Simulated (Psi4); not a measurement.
# A workflow on HfHSeCl3 (SMILES [Cl][Hf]([Cl])([Cl])[SeH]), part 2 of 3

Psi4 1.11. Earlier steps stand in the parts before.

### Step 3. A geometry optimisation at PBE0-D4/def2-TZVP (density fitting, core potential) (run 2)

job.dat

```
memory 3.3 GB

molecule {
  0 1
  Cl    -2.228055    -0.207011    -0.610969
  Hf     0.104829    -0.280810    -0.413725
  Cl     1.153810     0.744996    -2.237363
  Cl     0.919688    -2.464494    -0.200636
  Se     0.779599     0.990934     1.707076
  H     -0.672985     1.273495     1.884373
  symmetry c1
}

set basis def2-TZVP
set scf_type df
set geom_maxiter 50
set max_force_g_convergence 0.0002

e_tot, wfn = opt("pbe0-d4", return_wfn=True)
```

Run with:

```
psi4 job.dat job.out -n 2
```

job.out:

```text
Psi4 1.11 release

gradient() will perform analytic gradient computation.

   => Loading Basis Set <=

    Name: DEF2-TZVP
    Role: ORBITAL
    Keyword: BASIS

    !!!  WARNING: ECP capability is in beta. Please check occupations closely.  !!!

   => PBE0-D4(BJ,EEQ)ATM: Empirical Dispersion <=

        a1 =       0.400856
        a2 =       5.029288
       alp =      16.000000
        s6 =       1.000000
        s8 =       1.200655
        s9 =       1.000000
        ga =       3.000000
        gc =       2.000000
        wf =       6.000000

         ---------------------------------------------------------
                                   SCF
                              RKS Reference
                        2 Threads,   3147 MiB Core
         ---------------------------------------------------------

  ==> Geometry <==

    Molecular point group: c1
    Full point group: C1

    Geometry (in Angstrom), charge = 0, multiplicity = 1:

       Center              X                  Y                   Z               Mass
    ------------   -----------------  -----------------  -----------------  -----------------
         CL          -2.433326056406    -0.104699766449    -0.494109401129    34.968852682000
         HF          -0.100442056406    -0.178498766449    -0.296865401129   179.946557000000
         CL           0.948538943594     0.847307233551    -2.120503401129    34.968852682000
         CL           0.714416943594    -2.362182766449    -0.083776401129    34.968852682000
         SE           0.574327943594     1.093245233551     1.823935598871    79.916521800000
         H           -0.878256056406     1.375806233551     2.001232598871     1.007825032230

  Running in c1 symmetry.

  Rotational constants: A =      0.03224  B =      0.02130  C =      0.02088 [cm^-1]
  Rotational constants: A =    966.60641  B =    638.63057  C =    625.82671 [MHz]
  Nuclear repulsion =  593.749771704113073

  Charge       = 0
  Multiplicity = 1
  Electrons    = 98
  Nalpha       = 49
  Nbeta        = 49

  ==> Algorithm <==

  SCF Algorithm Type is DF.
  DIIS enabled.
  MOM disabled.
  Fractional occupation disabled.
  Guess Type is SAD.
  Energy threshold   = 1.00e-08
  Density threshold  = 1.00e-08
  Integral threshold = 1.00e-12

  ==> Primary Basis <==

  Basis Set: DEF2-TZVP
    Blend: DEF2-TZVP
    Number of shells: 73
    Number of basis functions: 205
    Number of Cartesian functions: 233
    Spherical Harmonics?: true
    Max angular momentum: 3

  Core potential: DEF2-TZVP
    Number of shells: 4
    Number of ECP primitives: 10
    Number of ECP core electrons: 60
    Max angular momentum: 3

  ==> DFT Potential <==

   => LibXC <=

    Version 7.1.2

   => Composite Functional: PBE0-D4BJEEQATM <=

    PBE0-d4bjeeqatm Hyb-GGA Exchange-Correlation Functional

    Deriv               =              1
    GGA                 =           TRUE
    Meta                =          FALSE

    Exchange Hybrid     =           TRUE
    MP2 Hybrid          =          FALSE

   => Exchange Functionals <=

    0.7500   Perdew, Burke & Ernzerhof

   => Exact (HF) Exchange <=

    0.2500               HF

   => Correlation Functionals <=

    1.0000   Perdew, Burke & Ernzerhof

   => LibXC Density Thresholds  <==

    XC_HYB_GGA_XC_PBEH:  1.00E-15

   => Molecular Quadrature <=

    Radial Scheme          =       TREUTLER
    Pruning Scheme         =           NONE
    Nuclear Scheme         =       TREUTLER

    Blocking Scheme        =         OCTREE
    BS radius alpha        =              1
    Pruning alpha          =              1
    Radial Points          =             75
    Spherical Points       =            302
    Total Points           =         129557
    Total Blocks           =           1091
    Max Points             =            256
    Max Functions          =            176
    Weights Tolerance      =       1.00E-15

   => Loading Basis Set <=

    Name: (DEF2-TZVP AUX)
    Role: JKFIT
    Keyword: DF_BASIS_SCF

  ==> Integral Setup <==

  DFHelper Memory: AOs need 0.270 GiB; user supplied 1.841 GiB.
  SCF_SUBTYPE=INCORE selected. In-core MEM_DF algorithm will be used.
  Using in-core AOs.

  ==> MemDFJK: Density-Fitted J/K Matrices <==

    J tasked:                   Yes
    K tasked:                   Yes
    wK tasked:                   No
    Memory [MiB]:              1884
    Algorithm:                 Core
    Schwarz Cutoff:           1E-12
    Mask sparsity (%):      10.2796
    Fitting Condition:        1E-10

   => Auxiliary Basis Set <=

  Basis Set: (DEF2-TZVP AUX)
    Blend: DEF2-UNIVERSAL-JKFIT
    Number of shells: 225
    Number of basis functions: 895
    Number of Cartesian functions: 1197
    Spherical Harmonics?: true
    Max angular momentum: 6

  Cached 100.0% of DFT collocation blocks in 0.464 [GiB].

  Minimum eigenvalue in the overlap matrix is 4.9534227461E-03.
  Reciprocal condition number of the overlap matrix is 1.0280855125E-03.
    Using symmetric orthogonalization.

  ==> Pre-Iterations <==

  SCF Guess: Superposition of Atomic Densities via on-the-fly atomic UHF (no occupation information).

   -------------------------
    Irrep   Nso     Nmo
   -------------------------
     A        205     205
   -------------------------
    Total     205     205
   -------------------------

  ==> Iterations <==

                           Total Energy        Delta E     RMS |[F,P]|

   @DF-RKS iter SAD: -3827.51837623274469   -3.82752e+03   0.00000e+00
[... 2 lines left out ...]
   @DF-RKS iter   3: -3830.03097204325150   -3.06050e+00   3.59509e-03 ADIIS/DIIS
[... 2 lines left out ...]
   @DF-RKS iter   6: -3830.37220636154416   -1.01284e-02   9.61128e-05 DIIS
[... 2 lines left out ...]
   @DF-RKS iter   9: -3830.37242901219088   -6.44498e-07   2.26838e-06 DIIS
[... 2 lines left out ...]
   @DF-RKS iter  12: -3830.37242915403431   -6.29825e-10   5.14926e-08 DIIS
[... 2 lines left out ...]
  Energy and wave function converged.
[... 36 lines left out ...]
    Nuclear Repulsion Energy =            593.7497717041130727
[... 2 lines left out ...]
    DFT Exchange-Correlation Energy =    -134.0918976428561962
[... 2 lines left out ...]
    Total Energy =                      -3830.3724291540925151
[... 16 lines left out ...]
 Dipole Z            :        -27.3563015           27.5522857            0.1959842
[... 132 lines left out ...]
	Measures of convergence in internal coordinates in au.
[... 90 lines left out ...]
    Weights Tolerance      =       1.00E-15
[... 60 lines left out ...]
   @DF-RKS iter   0: -3830.41133033117649   -3.83041e+03   1.87553e-03
[... 2 lines left out ...]
   @DF-RKS iter   3: -3830.37288851628273   -1.65462e-04   2.74826e-05 DIIS
[... 2 lines left out ...]
   @DF-RKS iter   6: -3830.37290596941421   -7.27086e-08   3.72294e-07 DIIS
[... 2 lines left out ...]
   @DF-RKS iter   9: -3830.37290597206811   -9.09495e-13   7.19681e-09 DIIS
[... 13 lines left out ...]
  @DF-RKS Final Energy: -3830.37290597206811
[... 5 lines left out ...]
    Two-Electron Energy =                2231.5712733744912839
[... 2 lines left out ...]
    VV10 Nonlocal Energy =                  0.0000000000000000
[... 16 lines left out ...]
 Dipole Y            :        -16.3881809           16.5097703            0.1215894
[... 94 lines left out ...]
	                                 ==> Convergence Check <==
[... 8 lines left out ...]
	  Convergence Criteria              o    2.00e-04 *             o             o             o
[... 111 lines left out ...]
   @DF-RKS iter   0: -3830.36272650159935   -3.83036e+03   6.20357e-04
[... 2 lines left out ...]
   @DF-RKS iter   3: -3830.37300358244192   -6.05743e-06   6.20505e-06 DIIS
[... 2 lines left out ...]
   @DF-RKS iter   6: -3830.37300453451371   -1.73668e-09   9.67818e-08 DIIS
[... 2 lines left out ...]
  Energy and wave function converged.
[... 16 lines left out ...]
    Nuclear Repulsion Energy =            597.4068363116913360
[... 2 lines left out ...]
    DFT Exchange-Correlation Energy =    -134.1103586644937877
[... 2 lines left out ...]
    Total Energy =                      -3830.3730045347360829
[... 16 lines left out ...]
 Dipole Z            :        -26.8791896           27.0515857            0.1723961
[... 95 lines left out ...]
	Measures of convergence in internal coordinates in au.
[... 79 lines left out ...]
    Weights Tolerance      =       1.00E-15
[... 33 lines left out ...]
   @DF-RKS iter   1: -3830.37301730397121    5.42160e-04   4.66455e-06 DIIS
[... 2 lines left out ...]
   @DF-RKS iter   4: -3830.37301810553117   -4.73283e-08   5.80553e-07 DIIS
[... 2 lines left out ...]
   @DF-RKS iter   7: -3830.37301811444377   -3.04681e-11   7.56606e-09 DIIS
[... 13 lines left out ...]
  @DF-RKS Final Energy: -3830.37301811444377
[... 5 lines left out ...]
    Two-Electron Energy =                2229.3394386618915632
[... 2 lines left out ...]
    VV10 Nonlocal Energy =                  0.0000000000000000
[... 16 lines left out ...]
 Dipole Y            :        -16.2496312           16.3796476            0.1300164
[... 94 lines left out ...]
	                                 ==> Convergence Check <==
[... 8 lines left out ...]
	  Convergence Criteria              o    2.00e-04 *             o             o             o
[... 105 lines left out ...]
   @DF-RKS iter   0: -3830.37263522263402   -3.83037e+03   1.50834e-04
[... 2 lines left out ...]
   @DF-RKS iter   3: -3830.37302364276320   -7.84195e-07   9.36382e-07 DIIS
[... 2 lines left out ...]
   @DF-RKS iter   6: -3830.37302366212907   -1.65119e-09   3.81598e-08 DIIS
[... 28 lines left out ...]
    Final Occupation by Irrep:
[... 5 lines left out ...]
  @DF-RKS Final Energy: -3830.37302366215636

   => Energetics <=

    Nuclear Repulsion Energy =            597.1749761167604902
    One-Electron Energy =               -6522.5127441488002660
    Two-Electron Energy =                2229.0827374294963192
    DFT Exchange-Correlation Energy =    -134.1102929953624709
    Empirical Dispersion Energy =          -0.0077000642498780
    VV10 Nonlocal Energy =                  0.0000000000000000
    Total Energy =                      -3830.3730236621563563

Computation Completed

Properties will be evaluated at   0.000000,   0.000000,   0.000000 [a0]

Properties computed using the SCF density matrix

 Multipole Moments:

 ------------------------------------------------------------------------------------
     Multipole            Electronic (a.u.)      Nuclear  (a.u.)        Total (a.u.)
 ------------------------------------------------------------------------------------

 L = 1.  Multiply by 2.5417464519 to convert [e a0] to [Debye]
 Dipole X            :         -7.4637219            7.2701108           -0.1936111
 Dipole Y            :        -16.1826716           16.3156986            0.1330270
 Dipole Z            :        -26.3506926           26.5371360            0.1864434
 Magnitude           :                                                    0.2999043

 ------------------------------------------------------------------------------------

	total time  =         22 seconds =       0.37 minutes

         ------------------------------------------------------------
                                   SCF GRAD
         ------------------------------------------------------------

  ==> Geometry <==

    Molecular point group: c1
    Full point group: C1

    Geometry (in Angstrom), charge = 0, multiplicity = 1:

       Center              X                  Y                   Z               Mass
    ------------   -----------------  -----------------  -----------------  -----------------
         CL          -2.403340470526    -0.119471193987    -0.509879960076    34.968852682000
         HF          -0.093023217878    -0.175601467912    -0.289900569585   179.946557000000
         CL           0.927153913658     0.825665211480    -2.116444642787    34.968852682000
         CL           0.694662020697    -2.351038640944    -0.112359312936    34.968852682000
         SE           0.562448735663     1.097707868181     1.825929482028    79.916521800000
         H           -0.873884321151     1.381404564413     1.997678608098     1.007825032230

  Nuclear repulsion =  597.174976116760490

   => Molecular Quadrature <=

    Radial Scheme          =       TREUTLER
    Pruning Scheme         =           NONE
    Nuclear Scheme         =       TREUTLER

    Blocking Scheme        =         OCTREE
    BS radius alpha        =              1
    Pruning alpha          =              1
    Radial Points          =             75
    Spherical Points       =            302
    Total Points           =         129551
    Total Blocks           =           1096
    Max Points             =            255
    Max Functions          =            176
    Weights Tolerance      =       1.00E-15

  -Total Gradient:
     Atom            X                  Y                   Z
    ------   -----------------  -----------------  -----------------
       1        0.000076092561     0.000088184782    -0.000111340192
       2        0.000061642840     0.000068583876    -0.000091395240
       3        0.000122779481     0.000027935240    -0.000017285958
       4        0.000009993690     0.000012832148    -0.000070333994
       5        0.000040735885    -0.000008189417    -0.000021819081
       6        0.000037602752    -0.000066354914     0.000019304561

	total time  =         17 seconds =       0.28 minutes

    			-----------------------------------------

    			 OPTKING 3.0: for geometry optimizations

    			        with contributions from

    			-----------------------------------------

	                            ===> Fragment 1 <==

	 Z (Atomic Numbers)          Masses                          Geom
	      17.000000            34.968853         -4.54165528 -0.22576784 -0.96353348
	      72.000000            179.946557        -0.17578841 -0.33183868 -0.54783268
	      17.000000            34.968853          1.75206697  1.56028112 -3.99950073
	      17.000000            34.968853          1.31272097 -4.44281914 -0.21232833
	      34.000000            79.916522          1.06287407  2.07436724  3.45050665
	       1.000000             1.007825         -1.65140203  2.61047630  3.77506546

	 - Coordinate -           - BOHR/RAD -       - ANG/DEG -
	 R(1,2)           =         4.386895           2.321445
	 R(2,3)           =         4.383008           2.319388
	 R(2,4)           =         4.385018           2.320452
[... 11 lines of this table left out ...]
	 D(4,2,5,6)       =        -2.152770        -123.344649

	        --- Internal Coordinate Step in ANG or DEG, aJ/ANG or AJ/DEG ---
	-------------------------------------------------------------------------------
	           Coordinate      Previous         Force          Change          New
	           ----------      --------        ------          ------        ------
	               R(1,2)       2.32145        0.00006        0.00002       2.32147
	               R(2,3)       2.31939        0.00002        0.00001       2.31940
	               R(2,4)       2.32045        0.00003        0.00003       2.32048
[... 11 lines of this table left out ...]
	           D(4,2,5,6)    -123.34465       -0.00001       -0.07916    -123.42381
	-------------------------------------------------------------------------------

	                                 ==> Convergence Check <==

	Measures of convergence in internal coordinates in au.

	Criteria marked as inactive (o), active & met (*), and active & unmet ( ).

	----------------------------------------------------------------------------------------------
	   Step    Total Energy     Delta E     Max Force     RMS Force      Max Disp      RMS Disp
	----------------------------------------------------------------------------------------------
	  Convergence Criteria              o    2.00e-04 *             o             o             o
	----------------------------------------------------------------------------------------------
	     5   -3830.37302366   -5.55e-06 o    9.72e-05 *    4.69e-05 o    1.54e-03 o    6.48e-04 o  ~
	----------------------------------------------------------------------------------------------

Next Geometry in Ang
	Fragment 1 (Ang)

	   Cl  -2.4032540812  -0.1199205384  -0.5095703952
	   Hf  -0.0929243842  -0.1759601284  -0.2894545854
	   Cl   0.9270021234   0.8260868835  -2.1157275528
	   Cl   0.6946048292  -2.3515875302  -0.1131751597
	   Se   0.5624070627   1.0975132206   1.8262239831
	    H  -0.8738188894   1.3825344342   1.9967273148

    Final optimized geometry and variables:
    Molecular point group: c1
    Full point group: C1

    Geometry (in Angstrom), charge = 0, multiplicity = 1:

    CL          -2.403340470526    -0.119471193987    -0.509879960076
    HF          -0.093023217878    -0.175601467912    -0.289900569585
    CL           0.927153913658     0.825665211480    -2.116444642787
    CL           0.694662020697    -2.351038640944    -0.112359312936
    SE           0.562448735663     1.097707868181     1.825929482028
    H           -0.873884321151     1.381404564413     1.997678608098

    Psi4 run time: 0:04:06.83

[set-up sections that repeat, and orbital energies of the middle runs, are left out above]
```

On the terminal:

```text
Optimizer: Optimization complete!
```

It took 4.2 min on 2 threads of Intel Xeon at 2.50GHz (Skylake/Cascade Lake), shared host; peak memory 1.2 GiB.

Steps, from the record of the run:

| step | energy from the first frame kept (eV) | largest force (eV/Å) |
| --- | --- | --- |
| 0 | 0.0000 | 0.3877 |
| 1 | -0.0130 | 0.1412 |
| 2 | -0.0157 | 0.0612 |
| 3 | -0.0160 | 0.0172 |
| 4 | -0.0162 | 0.0083 |

After the run. Bond lengths: Cl1–Hf2 2.321 Å, Hf2–Cl3 2.319 Å, Hf2–Cl4 2.320 Å, Hf2–Se5 2.555 Å, Se5–H6 1.474 Å. Angles: Cl1–Hf2–Cl3 110.7°, Cl1–Hf2–Cl4 111.6°, Cl1–Hf2–Se5 108.8°, Cl3–Hf2–Cl4 108.4°, Cl3–Hf2–Se5 108.9°, Cl4–Hf2–Se5 108.5°, Hf2–Se5–H6 86.7°.

Runs 3 to 10 aren't shown in full; the table further down has their settings and results.

### Step 4. The energy at MP2/def2-QZVPP (density fitting, core potential, density fitting for correlation) (run 11)

cl3hhfse.inp

```
memory 3.3 GB

molecule geom {
  0 1
  Cl    -2.151439    -0.375028    -0.777584
  Hf     0.142182    -0.254290    -0.433600
  Cl     1.083387     1.057205    -2.104481
  Cl     1.091216    -2.364950    -0.339407
  Se     0.609705     0.814919     1.834436
  H     -0.033646     2.037984     1.317961
  symmetry c1
}

set basis def2-QZVPP
set scf_type df
set num_frozen_docc 24

energy_value, wavefunction = energy('mp2', return_wfn=True)
```

Run with:

```
psi4 -i cl3hhfse.inp -o cl3hhfse.out -n 2
```

cl3hhfse.out, shortened:

```text
[...]
    !!!  WARNING: ECP capability is in beta. Please check occupations closely.  !!!
[...]
  Running in c1 symmetry.
[...]
  Nuclear repulsion =  597.882066500510291
[...]
  Multiplicity = 1
[...]
  Nalpha       = 49
  Nbeta        = 49
[...]
    Number of basis functions: 410
[...]
   @DF-RHF iter   1: -3826.05903856676059   -2.50802e+00   6.10304e-03 ADIIS/DIIS
[...]
   @DF-RHF iter  12: -3826.84580300772177   -2.00089e-10   7.51828e-09 DIIS
[...]
  @DF-RHF Final Energy: -3826.84580300772177
   => Energetics <=
    Nuclear Repulsion Energy =            597.8820665005102910
    One-Electron Energy =               -6523.6310666301169476
    Two-Electron Energy =                2098.9031971218846593
    Total Energy =                      -3826.8458030077217700
[...]
```

It took 47 s on 2 threads of Intel Xeon at 2.50GHz (Skylake/Cascade Lake), shared host; peak memory 1.9 GiB.

(Continued in part 3 of 3.)
